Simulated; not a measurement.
**F on a two-dimensional sheet of HfTe₂ of the 1T type: a probe moved over the surface at fixed height**

Aim: map the energy of F on a two-dimensional sheet of HfTe₂ of the 1T type (3 atoms of substrate and one adsorbate in a 1 × 1 cell) over two coordinates, and find its wells, ridges and stiffness.

Method: DFT PBE+D3(BJ), scalar-relativistic, plane waves, PAW.

4 further runs of the same task are left out: 4 set aside as unsound or not needed.

**1. The structure to begin with**

It takes space group P-3m1 (No. 164, trigonal). The conventional cell has a = 3.905 Å, b = 3.905 Å, c = 32.000 Å, α = 90.00°, β = 90.00°, γ = 120.00°. Hf (site symmetry -3m) is surrounded by 6 Te at 2.88 Å. Around Te (site symmetry 3m) lie 3 Hf at 2.88 Å.

Coordinates:

```cif
data_structure
_symmetry_space_group_name_H-M 'P 1'
_symmetry_Int_Tables_number 1
_cell_length_a 3.9048
_cell_length_b 3.9048
_cell_length_c 32.0000
_cell_angle_alpha 90.000
_cell_angle_beta 90.000
_cell_angle_gamma 120.000
_cell_volume 422.56
loop_
_atom_site_label
_atom_site_type_symbol
_atom_site_fract_x
_atom_site_fract_y
_atom_site_fract_z
_atom_site_occupancy
Hf1 Hf 0.00000 0.00000 0.50000 1
Te1 Te 0.33333 0.66667 0.55609 1
Te2 Te 0.66667 0.33333 0.44391 1
```

This sheet was relaxed beforehand with the same method; its gap on the mesh is none (metal).

**2. The clean substrate in the cell of the map**

The cell repeats along c, and a dipole correction in the vacuum removes the field between the copies.

input.yaml

```yaml
crystal:
  lattice:
    - [3.9048261041, 0.0, 0.0]
    - [-1.952413052, 3.3816786035, 0.0]
    - [0.0, 0.0, 20.8899908526]
  atoms:
    - { symbol: Hf, position: [0.0, 0.0, 0.2774053597] }
    - { symbol: Te, position: [0.3333333333, 0.6666666667, 0.3633314589] }
    - { symbol: Te, position: [0.6666666667, 0.3333333333, 0.1914792605] }
basis:
  ecutwfc: 420
kpoints:
  mp_grid: { grid: [9, 9, 1] }
hamiltonian:
  xc: pbe
  pseudopotentials: { kind: paw, paw: { folder: soft_1 } }
  dispersion: d3bj
scf:
  occupations: { method: gaussian, width: 0.1 }
output:
  forces: true
  eigenvalues: true
efield:
  axis: 3
  dipole_correction: true
  ramp_width: 0.04
```

Started as:

```sh
dft run input.yaml --threads 1 --pin off --max-ram 3072MiB --backend cpu --events-out ev --progress --plain --runs-dir out
```

What it wrote (excerpt; [...] marks lines left out):

```text
Warning: RAYON_NUM_THREADS=1 ignored (pool sized by the plan → 1); use --threads N
[...]
Pseudopotentials: kind: paw
Pseudopotential: Hf, paw, valence charge 26, recommended cutoff 420 eV (normal), <dir>
Pseudopotential: Te, paw, valence charge 16, recommended cutoff 420 eV (normal), <dir>
Functional definition: PBE
[...]
Crystal: 3 atoms, lattice volume = 275.850 Å³
Basis set: ecut = 420 eV, 5445 PW (Γ), exchange–correlation on 54×54×288 points (8 copies of the dense FFT grid, shifted against one another)
Bands: 35, of which v1, the nominal top of the filled ones, is band 29 counted from 1 (28 counted from 0)
Symmetry: 6 space group operations
k-points: 12 of 81 (time reversal used)
[...]
SCF iter   1: F=—  HF=-29685.920783 eV  |F-HF|=—  |Δ(HF+E_count)|=         —  Δρ=1.65e-2  dr2=1.08e0  ethr=1.87e-3  p=-0.000 e·Å  D=-5.76e-7 V/Å  ΔV_dip=0.00 eV  dr2_dipole=3.38e-12  V_vac-E_F(+/−)=5.55/5.55 eV  ⟨swp⟩=1.0  Hψ=2453  notcnv=0
[...]
SCF iter   8: F=-29685.665481 eV  HF=-29685.665480 eV  |F-HF|=1.09e-7  |Δ(HF+E_count)|=   1.66e-6  Δρ=4.39e-6  dr2=4.25e-8  ethr=1.72e-10  p=0.000 e·Å  D=1.22e-6 V/Å  ΔV_dip=-0.00 eV  dr2_dipole=6.35e-11  V_vac-E_F(+/−)=4.73/4.73 eV  ⟨swp⟩=12.8  Hψ=2520  notcnv=0
[...]
SCF converged after 8 iterations
Free energy (F): -29685.665481 eV
[...]
E sigma→0 (E₀):  -29685.661606 eV
Entropy (-TS):   -0.007750 eV (-2.583 meV/atom)
Fermi energy:    0.356766 eV
Dipole field:    D = -0.000008 V/Å  (p = -0.000012 e·Å, saw-weighted, corrected)
Work function:   Φ+ = 4.7318 eV   Φ− = 4.7317 eV
Levels:          The Fermi level and band energies are counted from a zero that moves with the ramp; work functions are not
[...]
--- Forces (eV/Å), atoms counted from 1 ---
  atom   1  Hf     0.00000000     0.00000000    -0.00000490
  atom   2  Te     0.00000000    -0.00000000    -0.02098550
  atom   3  Te    -0.00000000     0.00000000     0.02099267
[...]
--- Band table (eV; the first three rows and the last of 12) ---
[...]
```

It took 5.1 s on 1 thread of Intel Xeon 6975P-C (Granite Rapids), shared host; peak memory 0.51 GiB.

From the log: work function 4.73 eV.

**3. The grid**

Atoms count from 1 in the order of the input.

F is moved over the surface cell at a fixed height above a rigid substrate; the origin of the map has the adsorbate above Te2; the height is held at 2.50 Å.

The axes are (1) position of F4 along the first surface vector, from above Te2: 6 values from 0.000 to 0.833, periodic; (2) position of F4 along the second surface vector, from above Te2: 6 values from 0.000 to 0.833, periodic.

Nothing else is relaxed. Points are written as (first, second).

The two vectors of the plane (Å): (3.905, 0.000, 0.000); (-1.952, 3.382, 0.000).

Of the runs on the grid, 8 are shown in the steps below; the others differ only in the two coordinates.

**4. Point (0/6, 0/6) of the map's two axes**

input.yaml: that of step 2 with these lines changed.

```diff
@@ -9,2 +9,3 @@
     - { symbol: Te, position: [0.6666666667, 0.3333333333, 0.1914792605] }
+    - { symbol: F, position: [0.3333333333, 0.6666666667, 0.4830059967], spin: 1.0 }
 basis:
@@ -22,2 +23,5 @@
   eigenvalues: true
+  populations: true
+magnetization:
+  spin_polarized: true
 efield:
```

Started as:

```sh
dft run input.yaml --threads 1 --pin off --max-ram 3072MiB --backend cpu --events-out ev --progress --plain --runs-dir out
```

What it wrote (excerpt; [...] marks lines left out):

```text
Warning: RAYON_NUM_THREADS=1 ignored (pool sized by the plan → 1); use --threads N
[...]
Pseudopotentials: kind: paw
Pseudopotential: Hf, paw, valence charge 26, recommended cutoff 420 eV (normal), <dir>
Pseudopotential: Te, paw, valence charge 16, recommended cutoff 420 eV (normal), <dir>
Pseudopotential: F, paw, valence charge 7, recommended cutoff 420 eV (normal), <dir>
Functional definition: PBE
[...]
Crystal: 4 atoms, lattice volume = 275.850 Å³
Basis set: ecut = 420 eV, 5445 PW (Γ), exchange–correlation on 54×54×288 points (8 copies of the dense FFT grid, shifted against one another)
Bands: 40, of which v1, the nominal top of the filled ones, is band 33 counted from 1 (32 counted from 0)
Symmetry: 6 space group operations
k-points: 12 of 81 (time reversal used)
[...]
Starting moments: Σ|m| = 1 μB on 1 of 4 sites
[...]
Free energy (F): -30491.475927 eV
[...]
E sigma→0 (E₀):  -30491.472377 eV
Entropy (-TS):   -0.007099 eV (-1.775 meV/atom)
Fermi energy:    -1.346526 eV
Dipole field:    D = -0.235500 V/Å  (p = -0.359006 e·Å, saw-weighted, corrected)
Work function:   Φ+ = 9.7106 eV   Φ− = 4.7910 eV
Levels:          The Fermi level and band energies are counted from a zero that moves with the ramp; work functions are not
[...]
--- Forces (eV/Å), atoms counted from 1 ---
  atom   1  Hf    -0.00000000    -0.00000000     0.29122802
  atom   2  Te    -0.00000000    -0.00000000     1.51609795
  atom   3  Te    -0.00000000     0.00000000    -0.02808124
  atom   4  F      0.00000000    -0.00000000    -1.77925217
[...]
--- Band table (eV; the first three rows and the last of 24) ---
[...]
--- Löwdin populations: 4 sites ---
  site symbol       q [e]    m [muB]
     0     Hf     25.7221     0.0556
     1     Te     15.6458     0.1605
     2     Te     16.0725     0.1025
     3      F      7.3325     0.5041
  spilling = 0.003492 (of n_electrons = 65.000000)
```

It took 19 s on 1 thread of Intel Xeon 6975P-C (Granite Rapids), shared host; peak memory 0.64 GiB.

Read from this run: work function 9.71 eV (top face), 4.79 eV (bottom face); dipole along +c -0.359 e·Å per cell.

**5. The run at (0/6, 2/6) of the map's two axes**

input.yaml: that of step 4 with these lines changed.

```diff
@@ -9,3 +9,3 @@
     - { symbol: Te, position: [0.6666666667, 0.3333333333, 0.1914792605] }
-    - { symbol: F, position: [0.3333333333, 0.6666666667, 0.4830059967], spin: 1.0 }
+    - { symbol: F, position: [0.3333333333, 1.0, 0.4830059967], spin: 1.0 }
 basis:
```

Started as:

```sh
dft run input.yaml --threads 1 --pin off --max-ram 3072MiB --backend cpu --events-out ev --progress --plain --runs-dir out
```

What it wrote (excerpt; [...] marks lines left out):

```text
Warning: RAYON_NUM_THREADS=1 ignored (pool sized by the plan → 1); use --threads N
[...]
Pseudopotentials: kind: paw
Pseudopotential: Hf, paw, valence charge 26, recommended cutoff 420 eV (normal), <dir>
Pseudopotential: Te, paw, valence charge 16, recommended cutoff 420 eV (normal), <dir>
Pseudopotential: F, paw, valence charge 7, recommended cutoff 420 eV (normal), <dir>
Functional definition: PBE
[...]
Crystal: 4 atoms, lattice volume = 275.850 Å³
Basis set: ecut = 420 eV, 5445 PW (Γ), exchange–correlation on 54×54×288 points (8 copies of the dense FFT grid, shifted against one another)
Bands: 40, of which v1, the nominal top of the filled ones, is band 33 counted from 1 (32 counted from 0)
Symmetry: 1 space group operations
k-points: 41 of 81 (time reversal used)
[...]
Starting moments: Σ|m| = 1 μB on 1 of 4 sites
[...]
Free energy (F): -30491.168386 eV
[...]
E sigma→0 (E₀):  -30491.162208 eV
Entropy (-TS):   -0.012356 eV (-3.089 meV/atom)
Fermi energy:    -1.434360 eV
Dipole field:    D = -0.234303 V/Å  (p = -0.357181 e·Å, saw-weighted, corrected)
Work function:   Φ+ = 9.7793 eV   Φ− = 4.8847 eV
Levels:          The Fermi level and band energies are counted from a zero that moves with the ramp; work functions are not
[...]
--- Forces (eV/Å), atoms counted from 1 ---
  atom   1  Hf    -0.04312672    -0.03335858     0.23546214
  atom   2  Te    -0.10887226     0.25194842     0.96350511
  atom   3  Te    -0.00137570     0.02996813    -0.09631491
  atom   4  F      0.15337049    -0.24854583    -1.10266219
[...]
--- Band table (eV; the first three rows and the last of 82) ---
[...]
--- Löwdin populations: 4 sites ---
  site symbol       q [e]    m [muB]
     0     Hf     25.6766     0.0117
     1     Te     15.7312     0.0954
     2     Te     16.0827     0.0581
     3      F      7.2929     0.6346
  spilling = 0.003332 (of n_electrons = 65.000000)
```

It took 74 s on 1 thread of Intel Xeon 6975P-C (Granite Rapids), shared host; peak memory 0.93 GiB.

Read from this run: work function 9.78 eV (top face), 4.88 eV (bottom face); dipole along +c -0.357 e·Å per cell.

**6. The run at (2/6, 4/6) of the map's two axes**

input.yaml: that of step 5 with these lines changed.

```diff
@@ -9,3 +9,3 @@
     - { symbol: Te, position: [0.6666666667, 0.3333333333, 0.1914792605] }
-    - { symbol: F, position: [0.3333333333, 1.0, 0.4830059967], spin: 1.0 }
+    - { symbol: F, position: [0.6666666667, 1.3333333333, 0.4830059967], spin: 1.0 }
 basis:
@@ -24,2 +24,6 @@
   populations: true
+  write_density: true
+  write_potential: true
+  elf: true
+  volumetric_format: npy
 magnetization:
```

Started as:

```sh
dft run input.yaml --threads 1 --pin off --max-ram 3072MiB --backend cpu --events-out ev --progress --plain --runs-dir out
```

What it wrote (excerpt; [...] marks lines left out):

```text
[...]
WARN: The output density's exchange-correlation potential varies sharply where the density is thin. Do not read a vacuum level from v_tot or v_xc, or from such a field of the output density. On a cell that repeats whose density bears no net charge and no dipole along the vacuum's axis use [...]
SCF converged after 13 iterations
Magnetization: 0.7935 μB (32.8967 up, 32.1033 down)
Absolute magnetization: 0.8190 μB (∫|ρ↑−ρ↓|, with the PAW one-centre terms)
Spin contamination: 0.0098 ħ² per cell (⟨S²⟩ above its minimum at these occupations)
Per-site moments (μB) at R_I (Å): [(0.0023218906542203754, 1.1887276831444695), (0.05502829420079357, 1.1887276831444695), (0.0308316175473837, 1.1887276831444697), (0.6540973101874835, 1.388634282166425)]
Free energy (F): -30491.003897 eV
[...]
E sigma→0 (E₀):  -30490.985508 eV
Entropy (-TS):   -0.036778 eV (-9.195 meV/atom)
Fermi energy:    -1.694062 eV
Dipole field:    D = -0.238838 V/Å  (p = -0.364094 e·Å, saw-weighted, corrected)
Work function:   Φ+ = 10.1110 eV   Φ− = 5.1217 eV
Levels:          The Fermi level and band energies are counted from a zero that moves with the ramp; work functions are not
[...]
--- Forces (eV/Å), atoms counted from 1 ---
  atom   1  Hf    -0.00000000    -0.00000000     0.22956507
  atom   2  Te     0.00000000    -0.00000000     0.64084026
  atom   3  Te     0.00000000     0.00000000    -0.15169338
  atom   4  F      0.00000000    -0.00000000    -0.71872361
[...]
--- Band table (eV; the first three rows and the last of 24) ---
[...]
--- Löwdin populations: 4 sites ---
  site symbol       q [e]    m [muB]
     0     Hf     25.6675    -0.0005
     1     Te     15.7510     0.0763
     2     Te     16.0819     0.0588
     3      F      7.2851     0.6609
  spilling = 0.003300 (of n_electrons = 65.000000)
```

Wall time 21 s (1 thread of Intel Xeon 6975P-C (Granite Rapids), shared host); peak memory 0.63 GiB.

From the log: work function 10.11 eV (top face), 5.12 eV (bottom face); dipole along +c -0.364 e·Å per cell.

Per atom:

| atom | moment in the atom's sphere (μB) | Löwdin electrons |
| --- | --- | --- |
| Hf1 | 0.00 | 25.67 |
| Te2 | 0.06 | 15.75 |
| Te3 | 0.03 | 16.08 |
| F4 | 0.65 | 7.29 |

The Löwdin counts miss 0.21 of the 65 electrons, which the atomic orbitals do not span, so they are no charges.

Density in a lattice plane of the grid's cell (edges 3.90 and 20.89 Å, at 0.333 of the third edge), which holds Te and F.

Values in e/Å³, 12 rows by 6 columns:
```
0.00 0.00 0.00 0.00 0.00 0.00
0.00 0.00 0.00 0.00 0.00 0.00
0.00 0.00 0.00 0.00 0.00 0.00
0.00 0.00 0.00 0.00 0.00 0.00
0.00 0.00 0.00 0.00 0.00 0.00
0.03 0.00 0.04 0.83 6.84 0.93
0.06 0.09 0.06 0.04 0.05 0.04
0.25 0.40 0.26 0.09 0.05 0.09
0.20 0.17 0.19 0.29 0.36 0.29
0.18 0.06 0.19 1.12 5.64 1.22
0.00 0.00 0.00 0.01 0.01 0.01
0.00 0.00 0.00 0.00 0.00 0.00
```
Columns run along the first of these edges and rows up along the second, over one cell in 6 and 12 even steps from the bottom left corner. Atoms in the plane (fractional): Te at (0.67, 0.19), F at (0.67, 0.48).

ELF in the same plane.

Ten even steps from '0' (0.00) to '9' (0.80):
```
000000
000000
000000
000000
000000
000000
000000
000000
000131
202999
000797
686000
888303
232111
303777
827303
707868
102797
000010
000000
```
Columns run along the first of these edges and rows up along the second, over one cell in 6 and 20 even steps from the bottom left corner. Atoms in the plane (fractional): Te at (0.67, 0.19), F at (0.67, 0.48).

Both are smooth fields of the valence electrons: close to the nuclei they are not physical.

Spin density (up less down) in a lattice plane of the grid's cell (edges 3.90 and 20.89 Å, at 0.333 of the third edge), which holds Te and F.

Ten even steps from ' ' (0.00 e/Å³) to '@' (0.37 e/Å³):
```
            
            
            
            
            
            
            
            
            
      ::@@::
        ..  
            
            
            
            
            
            
            
            
            
```
Columns run along the first of these edges and rows up along the second, over one cell in 6 and 20 even steps from the bottom left corner. Atoms in the plane (fractional): Te at (0.67, 0.19), F at (0.67, 0.48).

Outside the cores ELF peaks at 0.84 beside Te, off the lines to its neighbours, 1.4 Å from Te; 0.83 in the shell around F, 0.5 Å from F; 0.71 on the Te–Hf line, 1.3 Å from Te.

**7. Grid point (4/6, 2/6) of the map's two axes**

input.yaml: that of step 6 with these lines changed.

```diff
@@ -9,3 +9,3 @@
     - { symbol: Te, position: [0.6666666667, 0.3333333333, 0.1914792605] }
-    - { symbol: F, position: [0.6666666667, 1.3333333333, 0.4830059967], spin: 1.0 }
+    - { symbol: F, position: [1.0, 1.0, 0.4830059967], spin: 1.0 }
 basis:
@@ -24,6 +24,2 @@
   populations: true
-  write_density: true
-  write_potential: true
-  elf: true
-  volumetric_format: npy
 magnetization:
```

Started as:

```sh
dft run input.yaml --threads 1 --pin off --max-ram 3072MiB --backend cpu --events-out ev --progress --plain --runs-dir out
```

What it wrote (excerpt; [...] marks lines left out):

```text
[...]
SCF converged after 14 iterations
Magnetization: 0.7972 μB (32.8986 up, 32.1014 down)
Absolute magnetization: 0.8241 μB (∫|ρ↑−ρ↓|, with the PAW one-centre terms)
Spin contamination: 0.0114 ħ² per cell (⟨S²⟩ above its minimum at these occupations)
Per-site moments (μB) at R_I (Å): [(0.0022941094075855884, 1.1887276831444695), (0.05471960046042535, 1.1887276831444695), (0.030808308004176884, 1.1887276831444697), (0.6602142961632746, 1.388634282166425)]
Free energy (F): -30490.978270 eV
[...]
E sigma→0 (E₀):  -30490.959938 eV
Entropy (-TS):   -0.036666 eV (-9.166 meV/atom)
Fermi energy:    -1.686144 eV
Dipole field:    D = -0.239267 V/Å  (p = -0.364749 e·Å, saw-weighted, corrected)
Work function:   Φ+ = 10.1105 eV   Φ− = 5.1123 eV
Levels:          The Fermi level and band energies are counted from a zero that moves with the ramp; work functions are not
[...]
--- Forces (eV/Å), atoms counted from 1 ---
  atom   1  Hf    -0.00000000    -0.00000000     0.24767867
  atom   2  Te     0.00000000    -0.00000000     0.58859969
  atom   3  Te     0.00000000     0.00000000    -0.15273657
  atom   4  F      0.00000000     0.00000000    -0.68355930
[...]
--- Band table (eV; the first three rows and the last of 24) ---
[...]
--- Löwdin populations: 4 sites ---
  site symbol       q [e]    m [muB]
     0     Hf     25.6631    -0.0019
     1     Te     15.7567     0.0750
     2     Te     16.0828     0.0585
     3      F      7.2833     0.6677
  spilling = 0.003293 (of n_electrons = 65.000000)
```

Run time: 21 s. Hardware: 1 thread of Intel Xeon 6975P-C (Granite Rapids), shared host; peak memory 0.63 GiB.

Read from this run: work function 10.11 eV (top face), 5.11 eV (bottom face); dipole along +c -0.365 e·Å per cell.

**8. The run at (0/6, 1/6) of the map's two axes**

input.yaml: that of step 7 with these lines changed.

```diff
@@ -9,3 +9,3 @@
     - { symbol: Te, position: [0.6666666667, 0.3333333333, 0.1914792605] }
-    - { symbol: F, position: [1.0, 1.0, 0.4830059967], spin: 1.0 }
+    - { symbol: F, position: [0.3333333333, 0.8333333333, 0.4830059967], spin: 1.0 }
 basis:
```

Started as:

```sh
dft run input.yaml --threads 1 --pin off --max-ram 3072MiB --backend cpu --events-out ev --progress --plain --runs-dir out
```

What it wrote (excerpt; [...] marks lines left out):

```text
Warning: RAYON_NUM_THREADS=1 ignored (pool sized by the plan → 1); use --threads N
[...]
Pseudopotentials: kind: paw
Pseudopotential: Hf, paw, valence charge 26, recommended cutoff 420 eV (normal), <dir>
Pseudopotential: Te, paw, valence charge 16, recommended cutoff 420 eV (normal), <dir>
Pseudopotential: F, paw, valence charge 7, recommended cutoff 420 eV (normal), <dir>
Functional definition: PBE
[...]
Crystal: 4 atoms, lattice volume = 275.850 Å³
Basis set: ecut = 420 eV, 5445 PW (Γ), exchange–correlation on 54×54×288 points (8 copies of the dense FFT grid, shifted against one another)
Bands: 40, of which v1, the nominal top of the filled ones, is band 33 counted from 1 (32 counted from 0)
Symmetry: 1 space group operations
k-points: 41 of 81 (time reversal used)
[...]
Starting moments: Σ|m| = 1 μB on 1 of 4 sites
[...]
Free energy (F): -30491.373266 eV
[...]
E sigma→0 (E₀):  -30491.369002 eV
Entropy (-TS):   -0.008527 eV (-2.132 meV/atom)
Fermi energy:    -1.370132 eV
Dipole field:    D = -0.236157 V/Å  (p = -0.360008 e·Å, saw-weighted, corrected)
Work function:   Φ+ = 9.7381 eV   Φ− = 4.8048 eV
Levels:          The Fermi level and band energies are counted from a zero that moves with the ramp; work functions are not
[...]
--- Forces (eV/Å), atoms counted from 1 ---
  atom   1  Hf    -0.00151808    -0.03661794     0.26059163
  atom   2  Te    -0.13612636     0.26118153     1.35579601
  atom   3  Te    -0.00741995     0.02054587    -0.04526424
  atom   4  F      0.14506391    -0.24510630    -1.57112521
[...]
--- Band table (eV; the first three rows and the last of 82) ---
[...]
--- Löwdin populations: 4 sites ---
  site symbol       q [e]    m [muB]
     0     Hf     25.7063     0.0330
     1     Te     15.6749     0.1404
     2     Te     16.0761     0.0858
     3      F      7.3195     0.5522
  spilling = 0.003435 (of n_electrons = 65.000000)
```

It took 66 s on 1 thread of Intel Xeon 6975P-C (Granite Rapids), shared host; peak memory 0.94 GiB.

Read from this run: work function 9.74 eV (top face), 4.80 eV (bottom face); dipole along +c -0.360 e·Å per cell.

(Part 1 of 2 ends here.)
